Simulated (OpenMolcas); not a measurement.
**V³⁺ among point charges: CASSCF levels and susceptibility**

Aim: the splitting of the states of V³⁺ in the field of 6 point charges, its lowest levels with spin-orbit coupling and its magnetic susceptibility.

The numbers are computed with OpenMolcas 26.06 (state-averaged CASSCF, spin-orbit coupling by RASSI with atomic mean-field integrals), except any that are marked as measured or tabulated.

1 further run of the same task is left out (it didn't finish).

### 1 The atom as given

- Species: V³⁺ (vanadium, Z = 23, 20 electrons)
- Basis: ANO-RCC-VDZP [5s4p2d1f], 34 functions
- Scalar Hamiltonian: DKH2, point nucleus
- Inactive shells: 1s 2s 2p 3s 3p
- Active space: 2 electrons in 5 orbitals (3d)
- Some configurations of this space: 3d2
- Orbitals: optimised for each spin and parity, averaged over all roots

The outer shells:

3d2
```
3d [↑ ][↑ ][  ][  ][  ]
```

The ion sits among 6 point charges of -2.2 e arranged as a trigonal antiprism (D3d), 1.84 Å from the ion, with a polar angle of 57.5° against the regular 54.74°. The active orbitals were held to one l.

Each step is its own input file, run in one work folder so that later steps find the files of earlier ones. Labels, J, g values, rates, χT and fits are worked out afterwards by a script from the matrices that RASSI stores. The input lists half of the charges; inversion (Group=XYZ) makes the rest.

### 2 Basis and integrals

Input file a.inp:

```
&GATEWAY
Coord
1

V 0.0 0.0 0.0
Basis=ANO-RCC-VDZP
Group=XYZ
NoMove
AngMom=0.0 0.0 0.0
AMFI
XField
3 Angstrom 0
0.000000 1.551364 0.989379 -2.200000
1.343520 -0.775682 0.989379 -2.200000
1.343520 0.775682 -0.989379 -2.200000
&SEWARD
```

Run with:

```
OMP_NUM_THREADS=1 MOLCAS_MEM=1689 MOLCAS_PROJECT=a pymolcas a.inp > a.log
```

The program printed:

```text
Basis set label: V.ANO-RCC...5S4P2D1F.

      Electronic valence basis set:
      ------------------
      Associated Effective Charge  23.000000 au
      Associated Actual Charge     23.000000 au
      Nuclear Model: Point charge

      Shell  nPrim  nBasis  Cartesian Spherical Contaminant
         s      21       5        X
         p      15       4        X
         d      10       2                 X
         f       6       1                 X
                  Relativistic Douglas-Kroll-Hess integrals:
                    - DKH order of Hamiltonian: 2
                    - DKH order of Properties : 0
                  Atomic mean-field integrals
```

### 3 Reference wave functions, triplets of even parity, 10 roots

Input file a.inp:

```
&RASSCF
FileOrb=start.orb
Symmetry=1
Spin=3
nActEl=2 0 0
Inactive=3 6
Ras2=5 0
CIRoot=10 10 1
SDav=10
CIMx=300
Iter=120 100
PrWF=0.3
OrbListing=Nothing
MaxOrb=0
SupSym
1
10 4 5 6 7 8 11 12 13 14 15
0
>>> COPY $Project.JobIph JOB001
```

start.orb holds the contracted functions of the basis, ordered by shell, or the orbitals of the step before.

The program printed, cut to the lines that bear on the results:

```text
[...]
      Number of active orbitals                  5
[...]
      Spin quantum number                      1.0
[...]
      Active orbitals                            5   0
[...]
      Number of CSFs                            10
      Number of root(s) required                10
[...]
      Convergence after  8 iterations
[...]
      Natural orbitals and occupation numbers for root  1
      sym 1:   0.971588  -0.000000   0.971588   0.028412   0.028412
      Natural orbitals and occupation numbers for root  2
      sym 1:   0.028411   0.971589   0.971589   0.028411  -0.000000
      Natural orbitals and occupation numbers for root  3
      sym 1:   0.999458   0.999458  -0.000000   0.000542   0.000542
::    RASSCF root number  1 Total energy:   -957.80492824
::    RASSCF root number  2 Total energy:   -957.80492820
::    RASSCF root number  3 Total energy:   -957.80240772
[...]
::    RASSCF root number  7 Total energy:   -957.72723484
::    RASSCF root number  8 Total energy:   -957.70445351
::    RASSCF root number  9 Total energy:   -957.70445351
::    RASSCF root number 10 Total energy:   -957.68547597
```

### 4 Reference wave functions, singlets of even parity, 15 roots

Input file a.inp:

```
&RASSCF
FileOrb=start.orb
Symmetry=1
Spin=1
nActEl=2 0 0
Inactive=3 6
Ras2=5 0
CIRoot=15 15 1
SDav=15
CIMx=300
Iter=120 100
PrWF=0.3
OrbListing=Nothing
MaxOrb=0
SupSym
1
10 4 5 6 7 8 11 12 13 14 15
0
>>> COPY $Project.JobIph JOB002
```

The program printed, cut to the lines that bear on the results:

```text
[...]
      Number of active orbitals                  5
[...]
      Spin quantum number                      0.0
[...]
      Active orbitals                            5   0
[...]
      Number of CSFs                            15
      Number of root(s) required                15
[...]
      Convergence after  7 iterations
[...]
      Natural orbitals and occupation numbers for root  1
      sym 1:   1.564180   0.217870   0.217873   0.000039   0.000039
      Natural orbitals and occupation numbers for root  2
      sym 1:   0.955864   0.044094   0.955935   0.044107   0.000000
      Natural orbitals and occupation numbers for root  3
      sym 1:   0.107438   0.742978   0.000569   1.125732   0.023283
::    RASSCF root number  1 Total energy:   -957.74440173
::    RASSCF root number  2 Total energy:   -957.73957657
::    RASSCF root number  3 Total energy:   -957.73957652
[...]
::    RASSCF root number 12 Total energy:   -957.66879792
::    RASSCF root number 13 Total energy:   -957.63693733
::    RASSCF root number 14 Total energy:   -957.63693733
::    RASSCF root number 15 Total energy:   -957.52410290
```

### 5 RASSI: spin-orbit coupling between the states

Input file a.inp:

```
&RASSI
NrOfJobIphs=2 10 15
1 2 3 4 5 6 7 8 9 10
1 2 3 4 5 6 7 8 9 10 11 12 13 14 15
IphNames
JOB001
JOB002
EJob
SpinOrbit
DIPRint=1.0
SOCoupling=1000.0
Subsets=2
Property=9
'ANGMOM' 1 'ANGMOM' 2 'ANGMOM' 3 'MLTPL  1' 1 'MLTPL  1' 2 'MLTPL  1' 3
'AMFI' 1 'AMFI' 2 'AMFI' 3
SOProperty=3
'ANGMOM' 1 'ANGMOM' 2 'ANGMOM' 3
```

The program printed, cut to the lines that bear on the results:

```text
SPIN-FREE ENERGIES:
  (Shifted by EMIN (a.u.) =       -957.8049282441)
 SF State       Relative EMIN(au)   Rel lowest level(eV)    D:o, cm**(-1)      L_eff
     1             0.0000000000        0.0000000000              0.0000         2.9
     2             0.0000000396        0.0000010789              0.0087         2.9
     3             0.0025205230        0.0685869259            553.1909         3.0
     4             0.0345614522        0.9404650242           7585.3620         3.0
     5             0.0345614976        0.9404662608           7585.3719         3.0
     6             0.0413098782        1.1240990508           9066.4703         3.0
    11             0.0605265095        1.6470102279          13284.0334         2.9
    12             0.0653516789        1.7783097775          14343.0356         2.8
    13             0.0653517202        1.7783109002          14343.0447         2.8
    14             0.0703818270        1.9151870801          15447.0255         2.6
[...]
Eigenvalues of complex Hamiltonian:
   -----------------------------------
  (Shifted by EMIN (a.u.) =       -957.8049282441)
 SO State       Relative EMIN(au)   Rel lowest level(eV)    D:o, cm**(-1)     J-value
     1            -0.0005907609        0.0000000000              0.0000         2.5
     2            -0.0005907603        0.0000000163              0.0001         2.5
     3            -0.0002468489        0.0093583204             75.4799         2.4
     4            -0.0002468126        0.0093593085             75.4879         2.4
     5             0.0000607329        0.0177280484            142.9864         2.0
     6             0.0005038458        0.0297857644            240.2384         2.6
     7             0.0026768928        0.0889173853            717.1671         2.7
     8             0.0026768954        0.0889174554            717.1676         2.7
     9             0.0029400378        0.0960779255            774.9207         3.1
    10             0.0344116209        0.9524633296           7682.1348         2.8
    11             0.0344636006        0.9538777686           7693.5431         2.8
[...]
```

These steps: 3.3 s of run time, 1 thread, shared host.

Spin-free states, with their symmetry labels:

```tsv
state	degeneracy	E (cm-1)	free-ion L (%)
3E	2	0	F (95)
3A2	1	553	F (99)
3E	2	7585	F (99)
3A1	1	9066	F (100)
1A1	1	13284	D (60)
1E	2	14343	D (65)
1E	2	15447	D (74)
3A2	1	17052	F (93)
3E	2	22052	P (94)
1E	2	25109	G (81)
1A1	1	25762	G (61)
3A2	1	26217	P (93)
1A1	1	27802	G (87)
1E	2	29010	G (93)
1A2	1	29877	G (100)
1E	2	36870	G (66)
1A1	1	61634	S (87)
```

With spin-orbit coupling:

```
E (cm-1)  Degeneracy  Label  2S+1               g
     0.0           2      E     3  0.00 0.00 1.64
    75.5           2      E     3  0.00 0.00 1.86
   143.0           1     A1     3                
   240.2           1     A2     3                
   717.2           2      E     3  0.00 0.00 3.37
   774.9           1     A1     3                
    7682           1     A1     3                
    7694           1     A2     3                
    7709           2      E     3  0.00 0.00 0.34
    7741           2      E     3  0.00 0.00 4.43
    9194           2      E     3  0.00 0.00 4.00
    9204           1     A2     3                
   13424           1     A1     1                
   14475           2      E     1  0.00 0.00 2.40
   15566           2      E     1  0.00 0.00 1.56
   17187           1     A1     3                
   17197           2      E     3  0.00 0.00 4.20
   22072           1     A1     3                
   22083           1     A2     3                
   22184           2      E     3  0.00 0.00 1.86
   22283           2      E     3  0.00 0.00 5.85
   25246           2      E     1  0.00 0.00 1.16
   25842           1     A1     1                
   26351           2      E     3  0.00 0.00 4.00
```

Principal g values are given for doublets only; a zero marks a field direction without first-order Zeeman splitting.

Powder χT (cm³ K/mol): 0.10 at 2 K, 0.11 at 5 K, 0.14 at 10 K, 0.20 at 20 K, 0.35 at 50 K, 0.53 at 100 K, 0.66 at 150 K, 0.76 at 200 K, 0.84 at 250 K, 0.91 at 300 K.

### 6 Outcome

```
                                            quantity                           value
                                              method                          CASSCF
                              spin-free ground state  3E, 2-fold in its orbital part
first state of the same spin within the active space                 3A2 at 553 cm⁻¹
                                        lowest level  2-fold E, g = 0.00, 0.00, 1.64
                                          next level                       75.5 cm⁻¹
                                         χT at 300 K                  0.91 cm³ K/mol
                           effective moment at 300 K                         2.70 μB
```

**Reading.** The spin-free ground state (3E) comes to 95 % from free-ion F terms and keeps the highest spin of the shell. χT at 300 K is 0.91, against 1.00 cm³ K/mol for the spin alone, so spin-orbit coupling lowers it. The field of point charges can differ much from that of real complexes. Point charges carry no covalency, so the field is a model and not that of real ligands.

Run time: the OpenMolcas run behind this needed 3.3 s of wall time on one thread (processor not recorded).
